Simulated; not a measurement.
# BaBe7C4: from a guess to a relaxed structure, part 2 of 4

Aim: relax a trial structure of BaBe7C4 and see where it ends.

DFT PBE, scalar-relativistic, plane waves, PAW.

## Step 3: Coarse relaxation

File input.yaml:

```yaml
crystal:
  lattice:
    - [2.7692177, -6.60945147, 0.0]
    - [2.7692177, 6.60945147, 0.0]
    - [0.0, 0.0, 7.82217824]
  atoms:
    - { symbol: Ba, position: [0.0, 0.0, 0.5] }
    - { symbol: Be, position: [0.5, 0.5, 0.0] }
    - { symbol: Be, position: [0.40865095, 0.59134905, 0.6447995] }
    - { symbol: Be, position: [0.59134905, 0.40865095, 0.6447995] }
    - { symbol: Be, position: [0.40865095, 0.59134905, 0.3552005] }
    - { symbol: Be, position: [0.59134905, 0.40865095, 0.3552005] }
    - { symbol: Be, position: [0.5, 0.0, 0.5] }
    - { symbol: Be, position: [0.0, 0.5, 0.5] }
    - { symbol: C, position: [0.5, 0.5, 0.789599] }
    - { symbol: C, position: [0.5, 0.5, 0.210401] }
    - { symbol: C, position: [0.3173019, 0.6826981, 0.5] }
    - { symbol: C, position: [0.6826981, 0.3173019, 0.5] }
basis:
  ecutwfc: 420
kpoints:
  mp_grid: { grid: [4, 4, 2] }
hamiltonian:
  xc: pbe
scf:
  occupations: { method: gaussian, width: 0.1 }
  lower_state_search: "off"
output:
  forces: true
  stress: true
  eigenvalues: true
relax:
  adjacent_minimum: "off"
  f_tol: 0.04
  max_steps: 70
  cell: { stress_tol: 0.4 }
```

Started as:

```console
$ dft run input.yaml --threads 1 --pin off --max-ram 2560MiB --backend cpu --events-out ev --progress --plain --runs-dir out
```

Log:

```text
Warning: RAYON_NUM_THREADS=1 ignored (pool sized by the plan → 1); use --threads N
Engine: dft, x86_64-unknown-linux-gnu
Pseudopotentials: kind: paw
Pseudopotential: Ba, paw, valence charge 10, recommended cutoff 420 eV (normal), Ba.paw
Pseudopotential: Be, paw, valence charge 2, recommended cutoff 420 eV (normal), Be.paw
Pseudopotential: C, paw, valence charge 4, recommended cutoff 420 eV (normal), C.paw
Functional definition: PBE
  parameter kappa = 0.804
  parameter beta = 0.06672455060314922
  exchange = pbe_x(kappa = kappa, mu = beta*pi^2/3)
  correlation = pbe_c(beta = beta)
Crystal: 12 atoms, lattice volume = 286.339 Å³
Basis set: ecut = 420 eV, 5577 PW (Γ), exchange–correlation on 96×96×108 points (8 copies of the dense FFT grid, shifted against one another)
Bands: 32, of which v1, the nominal top of the filled ones, is band 20 counted from 1 (19 counted from 0)
Symmetry: 8 space group operations
Space group: Cmmm (ITA 65), of the structure as read, at distance tolerance 6.6e-5 Å
k-points: 14 of 32
Non-local potential: Ba, projectors of the file, l = 0: 3, l = 1: 2, l = 2: 2, l = 3: 2
Non-local potential: Be, projectors of the file, l = 0: 2, l = 1: 2, l = 2: 1
Non-local potential: C, projectors of the file, l = 0: 2, l = 1: 2, l = 2: 1
PAW form: soft (Blöchl's): semilocal exchange-correlation on the pseudo side does not see the compensation charge
PAW one-centre angular grid: Ba, 194 points (default); XC on 64 Gauss nodes
PAW one-centre angular grid: Be, 110 points (default); XC on 64 Gauss nodes
PAW one-centre angular grid: C, 110 points (default); XC on 64 Gauss nodes
Initial density: superposition of atomic densities (neutral atoms: chi_scale 0, normalization atom), corrected by the library's trained network
Initial wavefunctions: pseudopotential atomic-orbital guess
Functional: x = pbe(κ = 0.804, μ = 0.2195149727645171), c = pbe(β = 0.06672455060314922)
SCF iter   1: F=—  HF=-7597.614573 eV  |F-HF|=—  |Δ(HF+E_count)|=         —  Δρ=8.13e-3  dr2=5.68e-1  ethr=1.77e-3  ⟨swp⟩=13.6  Hψ=3517  notcnv=0  defer=1
preconditioner: auto → Resta (q_TF=auto, 1.965 Å⁻¹)  ε∞=3.2  [insulator: Δε(μ)=0.423 eV  Ē_g=9.205 eV  σ=0.100 eV  W_gap=1.00  n_scr=32 (ndim 8)  ℏωp=13.5 eV  f_vac=0.271  D(μ)=0.01/eV (n_scr^D=0)  ε∞_Penn≈3.2  vacuum switching on, ρ_ref=6.1e-3 e/Å³]
SCF iter   2: F=—  HF=-7597.527711 eV  |F-HF|=—  |Δ(HF+E_count)|=   8.69e-2  Δρ=5.18e-3  dr2=1.04e-1  ethr=1.42e-3  ⟨swp⟩=2.4  Hψ=737  notcnv=0  defer=77
SCF iter   3: F=—  HF=-7597.514955 eV  |F-HF|=—  |Δ(HF+E_count)|=   1.28e-2  Δρ=2.01e-3  dr2=2.10e-2  ethr=2.61e-4  ⟨swp⟩=2.0  Hψ=551  notcnv=0  defer=77
SCF iter   4: F=—  HF=-7597.513068 eV  |F-HF|=—  |Δ(HF+E_count)|=   1.89e-3  Δρ=5.13e-4  dr2=1.29e-3  ethr=5.25e-5  ⟨swp⟩=2.2  Hψ=535  notcnv=0  defer=77
SCF iter   5: F=—  HF=-7597.513130 eV  |F-HF|=—  |Δ(HF+E_count)|=   6.26e-5  Δρ=1.42e-4  dr2=9.45e-5  ethr=3.22e-6  ⟨swp⟩=2.3  Hψ=690  notcnv=0  defer=71
SCF iter   6: F=—  HF=-7597.513245 eV  |F-HF|=—  |Δ(HF+E_count)|=   1.15e-4  Δρ=6.60e-5  dr2=1.89e-5  ethr=2.36e-7  ⟨swp⟩=2.0  Hψ=638  notcnv=0  defer=71
SCF iter   7: F=—  HF=-7597.513246 eV  |F-HF|=—  |Δ(HF+E_count)|=   1.52e-6  Δρ=1.66e-5  dr2=1.28e-6  ethr=4.72e-8  ⟨swp⟩=2.0  Hψ=591  notcnv=0  defer=71
SCF iter   8: F=—  HF=-7597.513247 eV  |F-HF|=—  |Δ(HF+E_count)|=   7.07e-7  Δρ=4.93e-6  dr2=1.70e-7  ethr=3.20e-9  ⟨swp⟩=2.0  Hψ=621  notcnv=0  defer=71
SCF iter   9: F=-7597.513247 eV  HF=-7597.513247 eV  |F-HF|=1.20e-9  |Δ(HF+E_count)|=  7.75e-10  Δρ=7.57e-7  dr2=2.71e-9  ethr=2.50e-10  ⟨swp⟩=13.8  Hψ=2443  notcnv=0
SCF 1 converged in 9 iterations: F = -7597.513247 eV  dr2 = 2.71e-9
relax step   1: F+E_penalty+E_count = -7597.51324701 eV  Δ(F+E_penalty+E_count) = +0.000e0 eV  max|allowed force component| = 2.194e0 eV/Å  Δτ_max = 0.0000 Å  P = -1.014 GPa  Ω = 286.339 Å³  (9 SCF iters, dr2 threshold 1.00e-7 eV, accepted)
Crystal: 12 atoms, lattice volume = 282.048 Å³
Basis set: ecut = 420 eV, 5503 PW (Γ), exchange–correlation on 96×96×108 points (8 copies of the dense FFT grid, shifted against one another)
Initial density: handed on by an earlier stage of this run
Initial wavefunctions: those handed on with the density
iter 1 solved again at ethr=6.47e-4 eV; its pass at ethr=3.10e-3 eV (dr2=2.59e-1 eV) is discarded
SCF iter   1: F=—  HF=-7598.244955 eV  |F-HF|=—  |Δ(HF+E_count)|=         —  Δρ=7.16e-3  dr2=2.56e-1  ethr=6.47e-4  ⟨swp⟩=1.4  Hψ=2902  notcnv=0
preconditioner: auto → Resta (q_TF=auto, 1.970 Å⁻¹)  ε∞=3.2  [insulator: Δε(μ)=0.743 eV  Ē_g=9.292 eV  σ=0.100 eV  W_gap=1.00  n_scr=32 (ndim 8)  ℏωp=13.6 eV  f_vac=0.242  D(μ)=0.00/eV (n_scr^D=0)  ε∞_Penn≈3.2]
SCF iter   2: F=—  HF=-7598.201584 eV  |F-HF|=—  |Δ(HF+E_count)|=   4.34e-2  Δρ=3.07e-3  dr2=3.73e-2  ethr=6.41e-4  ⟨swp⟩=2.9  Hψ=827  notcnv=0
SCF iter   3: F=—  HF=-7598.199126 eV  |F-HF|=—  |Δ(HF+E_count)|=   2.46e-3  Δρ=1.53e-3  dr2=9.99e-3  ethr=9.34e-5  ⟨swp⟩=2.1  Hψ=584  notcnv=0
SCF iter   4: F=—  HF=-7598.199965 eV  |F-HF|=—  |Δ(HF+E_count)|=   8.39e-4  Δρ=7.82e-4  dr2=3.58e-3  ethr=2.50e-5  ⟨swp⟩=2.6  Hψ=670  notcnv=0
SCF iter   5: F=—  HF=-7598.199654 eV  |F-HF|=—  |Δ(HF+E_count)|=   3.10e-4  Δρ=1.81e-4  dr2=3.46e-4  ethr=8.94e-6  ⟨swp⟩=2.0  Hψ=496  notcnv=0
SCF iter   6: F=—  HF=-7598.199717 eV  |F-HF|=—  |Δ(HF+E_count)|=   6.24e-5  Δρ=6.24e-5  dr2=3.80e-5  ethr=8.65e-7  ⟨swp⟩=2.4  Hψ=595  notcnv=0
SCF iter   7: F=—  HF=-7598.199701 eV  |F-HF|=—  |Δ(HF+E_count)|=   1.60e-5  Δρ=1.91e-5  dr2=2.71e-6  ethr=9.51e-8  ⟨swp⟩=2.0  Hψ=502  notcnv=0  defer=1
SCF iter   8: F=-7598.199698 eV  HF=-7598.199698 eV  |F-HF|=2.89e-7  |Δ(HF+E_count)|=   2.61e-6  Δρ=5.84e-6  dr2=2.30e-7  ethr=3.00e-9  ⟨swp⟩=11.9  Hψ=2538  notcnv=0
SCF 2 converged in 8 iterations: F = -7598.199698 eV  dr2 = 2.30e-7
relax step   2: F+E_penalty+E_count = -7598.19969794 eV  Δ(F+E_penalty+E_count) = -6.865e-1 eV  max|allowed force component| = 1.368e0 eV/Å  Δτ_max = 0.1219 Å  P = -0.817 GPa  Ω = 282.048 Å³  energy of the carried Pulay correction = +2.099e-3 eV  (8 SCF iters, dr2 threshold 1.20e-6 eV, accepted)
Crystal: 12 atoms, lattice volume = 277.302 Å³
Basis set: ecut = 420 eV, 5431 PW (Γ), exchange–correlation on 96×96×108 points (8 copies of the dense FFT grid, shifted against one another)
iter 1 solved again at ethr=5.07e-4 eV; its pass at ethr=3.10e-3 eV (dr2=2.03e-1 eV) is discarded
SCF iter   1: F=—  HF=-7598.562435 eV  |F-HF|=—  |Δ(HF+E_count)|=         —  Δρ=6.58e-3  dr2=2.03e-1  ethr=5.07e-4  ⟨swp⟩=1.0  Hψ=3392  notcnv=0
preconditioner: auto → Resta (q_TF=auto, 1.976 Å⁻¹)  ε∞=3.2  [insulator: Δε(μ)=1.198 eV  Ē_g=9.273 eV  σ=0.100 eV  W_gap=1.00  n_scr=32 (ndim 8)  ℏωp=13.7 eV  f_vac=0.223  D(μ)=0.00/eV (n_scr^D=0)  ε∞_Penn≈3.2]
SCF iter   2: F=—  HF=-7598.526472 eV  |F-HF|=—  |Δ(HF+E_count)|=   3.60e-2  Δρ=3.04e-3  dr2=4.20e-2  ethr=5.07e-4  ⟨swp⟩=2.2  Hψ=611  notcnv=0
SCF iter   3: F=—  HF=-7598.526783 eV  |F-HF|=—  |Δ(HF+E_count)|=   3.11e-4  Δρ=1.39e-3  dr2=1.07e-2  ethr=1.05e-4  ⟨swp⟩=2.1  Hψ=672  notcnv=0
SCF iter   4: F=—  HF=-7598.526432 eV  |F-HF|=—  |Δ(HF+E_count)|=   3.50e-4  Δρ=4.59e-4  dr2=1.55e-3  ethr=2.69e-5  ⟨swp⟩=2.0  Hψ=657  notcnv=0
SCF iter   5: F=—  HF=-7598.526642 eV  |F-HF|=—  |Δ(HF+E_count)|=   2.10e-4  Δρ=2.61e-4  dr2=3.55e-4  ethr=3.88e-6  ⟨swp⟩=2.1  Hψ=634  notcnv=0
SCF iter   6: F=—  HF=-7598.526674 eV  |F-HF|=—  |Δ(HF+E_count)|=   3.19e-5  Δρ=9.00e-5  dr2=4.72e-5  ethr=8.88e-7  ⟨swp⟩=2.0  Hψ=642  notcnv=0
SCF iter   7: F=—  HF=-7598.526669 eV  |F-HF|=—  |Δ(HF+E_count)|=   5.44e-6  Δρ=2.01e-5  dr2=2.97e-6  ethr=1.18e-7  ⟨swp⟩=2.0  Hψ=609  notcnv=0
SCF iter   8: F=-7598.526666 eV  HF=-7598.526667 eV  |F-HF|=3.21e-7  |Δ(HF+E_count)|=   2.04e-6  Δρ=6.39e-6  dr2=3.10e-7  ethr=3.00e-9  ⟨swp⟩=9.2  Hψ=2489  notcnv=0
SCF 3 converged in 8 iterations: F = -7598.526666 eV  dr2 = 3.10e-7
relax step   3: F+E_penalty+E_count = -7598.52666629 eV  Δ(F+E_penalty+E_count) = -3.270e-1 eV  max|allowed force component| = 4.221e-1 eV/Å  Δτ_max = 0.1105 Å  P = -0.866 GPa  Ω = 277.302 Å³  energy of the carried Pulay correction = +4.457e-3 eV  (8 SCF iters, dr2 threshold 1.20e-6 eV, accepted)
[... 12 lines left out ...]
relax step   4: F+E_penalty+E_count = -7598.62418917 eV  Δ(F+E_penalty+E_count) = -9.752e-2 eV  max|allowed force component| = 2.124e-1 eV/Å  Δτ_max = 0.0435 Å  P = -0.018 GPa  Ω = 269.041 Å³  energy of the carried Pulay correction = +8.659e-3 eV  (7 SCF iters, dr2 threshold 1.20e-6 eV, accepted)
[... 13 lines left out ...]
relax step   5: F+E_penalty+E_count = -7598.68442064 eV  Δ(F+E_penalty+E_count) = -6.023e-2 eV  max|allowed force component| = 2.153e-1 eV/Å  Δτ_max = 0.0654 Å  P = +0.449 GPa  Ω = 260.084 Å³  energy of the carried Pulay correction = +1.336e-2 eV  (8 SCF iters, dr2 threshold 1.20e-6 eV, accepted)
[... 12 lines left out ...]
relax step   6: F+E_penalty+E_count = -7598.68617676 eV  Δ(F+E_penalty+E_count) = -1.756e-3 eV  max|allowed force component| = 4.145e-1 eV/Å  Δτ_max = 0.0164 Å  P = +0.156 GPa  Ω = 263.302 Å³  energy of the carried Pulay correction = +1.165e-2 eV  (7 SCF iters, dr2 threshold 1.20e-6 eV, accepted)
[... 11 lines left out ...]
relax step   7: F+E_penalty+E_count = -7598.69332303 eV  Δ(F+E_penalty+E_count) = -7.146e-3 eV  max|allowed force component| = 8.231e-2 eV/Å  Δτ_max = 0.0113 Å  P = -0.126 GPa  Ω = 264.009 Å³  energy of the carried Pulay correction = +1.128e-2 eV  (6 SCF iters, dr2 threshold 1.20e-6 eV, accepted)
[... 11 lines left out ...]
relax step   8: F+E_penalty+E_count = -7598.69580219 eV  Δ(F+E_penalty+E_count) = -2.479e-3 eV  max|allowed force component| = 8.499e-3 eV/Å  Δτ_max = 0.0095 Å  P = +0.020 GPa  Ω = 263.392 Å³  energy of the carried Pulay correction = +1.161e-2 eV  (6 SCF iters, dr2 threshold 4.23e-7 eV, accepted)
Basis set: ecut = 420 eV, 5155 PW (Γ), exchange–correlation on 108×108×96 points (8 copies of the dense FFT grid, shifted against one another)
Initial wavefunctions: pseudopotential atomic-orbital guess (no wavefunctions were taken with the density)
iter 1 solved again at ethr=1.47e-7 eV; its pass at ethr=3.10e-3 eV (dr2=5.89e-5 eV) is discarded
SCF iter   1: F=—  HF=-7598.702288 eV  |F-HF|=—  |Δ(HF+E_count)|=         —  Δρ=2.65e-4  dr2=1.92e-5  ethr=1.47e-7  ⟨swp⟩=3.1  Hψ=4328  notcnv=0
preconditioner: auto → Resta (q_TF=auto, 1.993 Å⁻¹)  ε∞=3.3  [insulator: Δε(μ)=0.917 eV  Ē_g=9.320 eV  σ=0.100 eV  W_gap=1.00  n_scr=36 (ndim 8)  ℏωp=14.1 eV  f_vac=0.223  D(μ)=0.00/eV (n_scr^D=0)  ε∞_Penn≈3.3]
SCF iter   2: F=—  HF=-7598.702412 eV  |F-HF|=—  |Δ(HF+E_count)|=   1.23e-4  Δρ=1.39e-4  dr2=5.00e-6  ethr=4.79e-8  ⟨swp⟩=2.3  Hψ=671  notcnv=0
SCF iter   3: F=—  HF=-7598.702486 eV  |F-HF|=—  |Δ(HF+E_count)|=   7.42e-5  Δρ=1.49e-5  dr2=5.36e-7  ethr=1.25e-8  ⟨swp⟩=2.0  Hψ=672  notcnv=0
SCF iter   4: F=—  HF=-7598.702486 eV  |F-HF|=—  |Δ(HF+E_count)|=   1.54e-7  Δρ=2.21e-6  dr2=1.01e-8  ethr=1.34e-9  ⟨swp⟩=2.0  Hψ=648  notcnv=0
SCF iter   5: F=-7598.702486 eV  HF=-7598.702486 eV  |F-HF|=8.48e-10  |Δ(HF+E_count)|=   8.41e-9  Δρ=8.19e-7  dr2=3.48e-9  ethr=1.92e-11  ⟨swp⟩=6.8  Hψ=1812  notcnv=0
SCF 9 converged in 5 iterations: F = -7598.702486 eV  dr2 = 3.48e-9
relax step   9: F+E_penalty+E_count = -7598.70248616 eV  Δ(F+E_penalty+E_count) = -6.684e-3 eV  max|allowed force component| = 8.264e-3 eV/Å  Δτ_max = 0.0000 Å  P = +0.034 GPa  Ω = 263.392 Å³  stress off target by 1.46e-1 GPa  SCF on the basis re-selected at this cell (its energy is not comparable with the rows above)  (5 SCF iters)
basis re-selected at this cell: Δ(F+E_penalty+E_count) = -6.684e-3 eV, ΔP = +0.014 GPa vs the last step (what re-selecting the basis moved, of the pressure what is left beyond the Pulay correction that the steps carried, after the strain that the cell walked since its last selection, with what the two solves' SCF thresholds leave and, on support functions, any second-order correction that the steps lacked; it is no measure of the basis error at this ecutwfc). The dense FFT grid was sized anew with the basis: this SCF ran on 54×54×48 points, the steps before it on 48×48×54, so part of this shift can come from that change (see relax.cell in the input reference). This SCF's stress stands 1.46e-1 GPa from its target on what of the cell is left free (relax.cell.stress_tol is 4.00e-1 GPa) and its largest allowed force component is 8.26e-3 eV/Å (relax.f_tol is 4.00e-2 eV/Å): within both
SCF converged after 5 iterations
Free energy (F): -7598.702486 eV
Harris-Foulkes:  -7598.702486 eV  (|F-HF|=8.48e-10)
Internal energy: -7598.702486 eV  (E = F + TS)
E sigma→0 (E₀):  -7598.702486 eV
Fermi energy:    2.526055 eV
--- Per-component energies (eV) ---
  E_band       = -200.399687
  E_kinetic    = 655.520351
  E_local      = -1993.570134  (includes V_loc(G=0)·N_el)
  E_nonlocal   = 203.736896
  E_hartree    = 757.535469
  E_xc         = -491.046981
  E_vxc        = -508.428919  (∫ρ·V_xc dr)
  E_paw        = -6040.241117  (= ΣΔE_a)
  E_vpaw       = -72.729158  (= ΣTr[D̂ρ^β])
  E_aug_tail   = 0.000024  (compensation charges beyond the density's cutoff)
  E_ewald      = -690.636993
  E_smearing   = -0.000000  (= −TS)
  E_closure    = -0.000000  (closes the sum)
  Σ components = -7598.702486   (vs F -7598.702486, Δ=0.00e0)
--- Forces (eV/Å), atoms counted from 1 ---
  atom   1  Ba    -0.00000000    -0.00000000     0.00000000
  atom   2  Be    -0.00000000    -0.00000000     0.00000000
  atom   3  Be    -0.00000000    -0.00281775     0.00826437
  atom   4  Be     0.00000000     0.00281775     0.00826437
  atom   5  Be    -0.00000000    -0.00281775    -0.00826437
  atom   6  Be     0.00000000     0.00281775    -0.00826437
  atom   7  Be     0.00000000    -0.00000000     0.00000000
  atom   8  Be     0.00000000    -0.00000000     0.00000000
  atom   9  C     -0.00000000    -0.00000000    -0.00674237
  atom  10  C      0.00000000     0.00000000     0.00674237
  atom  11  C     -0.00000000    -0.00822617     0.00000000
  atom  12  C      0.00000000     0.00822617     0.00000000
  max |Σ_I F_I| component: 6.94e-18 eV/Å
--- Stress (GPa, compression-positive) ---
        0.002228       0.000000       0.000000
        0.000000       0.146350       0.000000
        0.000000       0.000000      -0.047947
  P = ⅓ Tr σ = 0.0335 GPa (0.335 kbar)
--- Band table (eV; the first three rows and the last of 14) ---
  k-point 0: bands = ["-25.9452", "-11.4274", "-11.1309", "-11.0906", "-9.1414", "-8.7580", "-7.5400", "-7.0655", "-2.4206", "-2.0626", "-1.7366", "-1.6216", "-1.1639", "-0.8470", "-0.7957", "-0.3010", "0.1293", "0.7705", "0.9571", "1.3485", "2.9815", "3.5323", "4.3353", "4.6247", "4.8945", "5.1860", "5.5211", "5.5408", "6.0097", "6.1970", "7.2629", "7.4010"]
  k-point 1: bands = ["-25.9452", "-11.4273", "-11.1339", "-11.0903", "-9.1385", "-8.7577", "-7.4203", "-7.2105", "-2.2644", "-2.0371", "-1.7809", "-1.6181", "-1.2319", "-1.1478", "-0.1908", "-0.1153", "0.0089", "0.1466", "0.4731", "2.0646", "3.4132", "3.6614", "4.3635", "4.6567", "4.7407", "5.0190", "5.0383", "6.1294", "6.3225", "6.3401", "6.5870", "6.9014"]
  k-point 2: bands = ["-25.9436", "-11.4093", "-11.2328", "-11.1045", "-9.0196", "-8.8256", "-7.3797", "-7.1523", "-2.3826", "-2.2515", "-1.5835", "-1.5008", "-1.4697", "-0.8743", "-0.7389", "-0.1635", "0.0380", "0.6080", "0.9036", "1.3660", "3.5774", "3.7849", "3.9077", "4.7727", "5.0107", "5.5359", "5.5998", "5.9648", "6.5627", "6.6830", "6.8703", "6.8764"]
  k-point 13: bands = ["-25.9452", "-11.4427", "-11.1337", "-11.0904", "-8.9994", "-8.8713", "-7.4136", "-7.2095", "-2.4299", "-2.0043", "-1.7670", "-1.4774", "-1.3017", "-0.6457", "-0.5005", "-0.2657", "-0.2277", "0.0260", "0.4503", "2.0413", "3.1990", "4.3626", "4.8960", "4.9231", "5.2925", "5.3297", "5.3640", "5.6081", "5.8004", "5.9560", "6.7309", "6.7735"]
--- Relaxed structure (8 steps of the walk, 8 accepted, 1 SCFs on fresh bases) ---
  F+E_penalty+E_count = -7598.70248616 eV   max|allowed force component| = 8.264e-3 eV/Å   (the final SCF, on the basis selected at the relaxed cell)
  cell:  # Å, volume = 263.3918 Å³
    - [2.575401572694109, -7.228419589059479, 0.0]
    - [2.575401572694109, 7.228419589059479, 0.0]
    - [0.0, 0.0, 7.074308041540915]
  atoms:
    - { symbol: Ba, position: [-1.0935876473326615e-19, 1.0935876473326605e-19, 0.5] }
    - { symbol: Be, position: [0.5, 0.5, -2.587315186653526e-19] }
    - { symbol: Be, position: [0.3992376802556985, 0.6007623197443017, 0.6734989107007656] }
    - { symbol: Be, position: [0.6007623197443017, 0.3992376802556985, 0.6734989107007656] }
    - { symbol: Be, position: [0.3992376802556985, 0.6007623197443017, 0.32650108929923427] }
    - { symbol: Be, position: [0.6007623197443017, 0.3992376802556985, 0.32650108929923427] }
    - { symbol: Be, position: [0.5, -5.551115123125783e-17, 0.5] }
    - { symbol: Be, position: [-5.551115123125783e-17, 0.5, 0.5] }
    - { symbol: C, position: [0.5, 0.5, 0.7672662253076015] }
    - { symbol: C, position: [0.5, 0.5, 0.23273377469239867] }
    - { symbol: C, position: [0.32027653242253884, 0.6797234675774612, 0.5] }
    - { symbol: C, position: [0.6797234675774612, 0.32027653242253884, 0.5] }
```

Run time: 2.9 min. Hardware: 1 thread of Intel Xeon at 2.50GHz (Skylake/Cascade Lake), shared host; peak memory 0.57 GiB.

The steps of the relaxation:

```
step  energy from step 1 (eV/cell)  largest force component (eV/Å)  pressure (GPa)  volume (Å³)
   1                        0.0000                          2.1941           -1.01       286.34
   2                       -0.6865                          1.3678           -0.82       282.05
   3                       -1.0134                          0.4221           -0.87       277.30
   4                       -1.1109                          0.2124           -0.02       269.04
   5                       -1.1712                          0.2153            0.45       260.08
   6                       -1.1729                          0.4145            0.16       263.30
   7                       -1.1801                          0.0823           -0.13       264.01
   8                       -1.1826                          0.0085            0.02       263.39
   9                       -1.1892                          0.0083            0.03       263.39
```

Step 1 is the start. Step 9 repeats the geometry before it on a plane-wave basis chosen anew for that cell, so its energy need not be comparable with the rows above.

Lengths and angles in the start's conventional setting:

|  | before | after | change |
| --- | --- | --- | --- |
| a (Å) | 5.538 | 5.151 | -7.0 % |
| b (Å) | 13.219 | 14.457 | +9.4 % |
| c (Å) | 7.822 | 7.074 | -9.6 % |
| volume (Å³/atom) | 23.86 | 21.95 | -8.0 % |
| shortest distance (Å) | 1.646 | 1.601 | -2.7 % |
| space group (0.01 Å) | Cmmm | Cmmm | same |

Forces and stress were held to the start's 8 operations: a distortion of lower symmetry was not tested.

(Continued in part 3 of 4.)
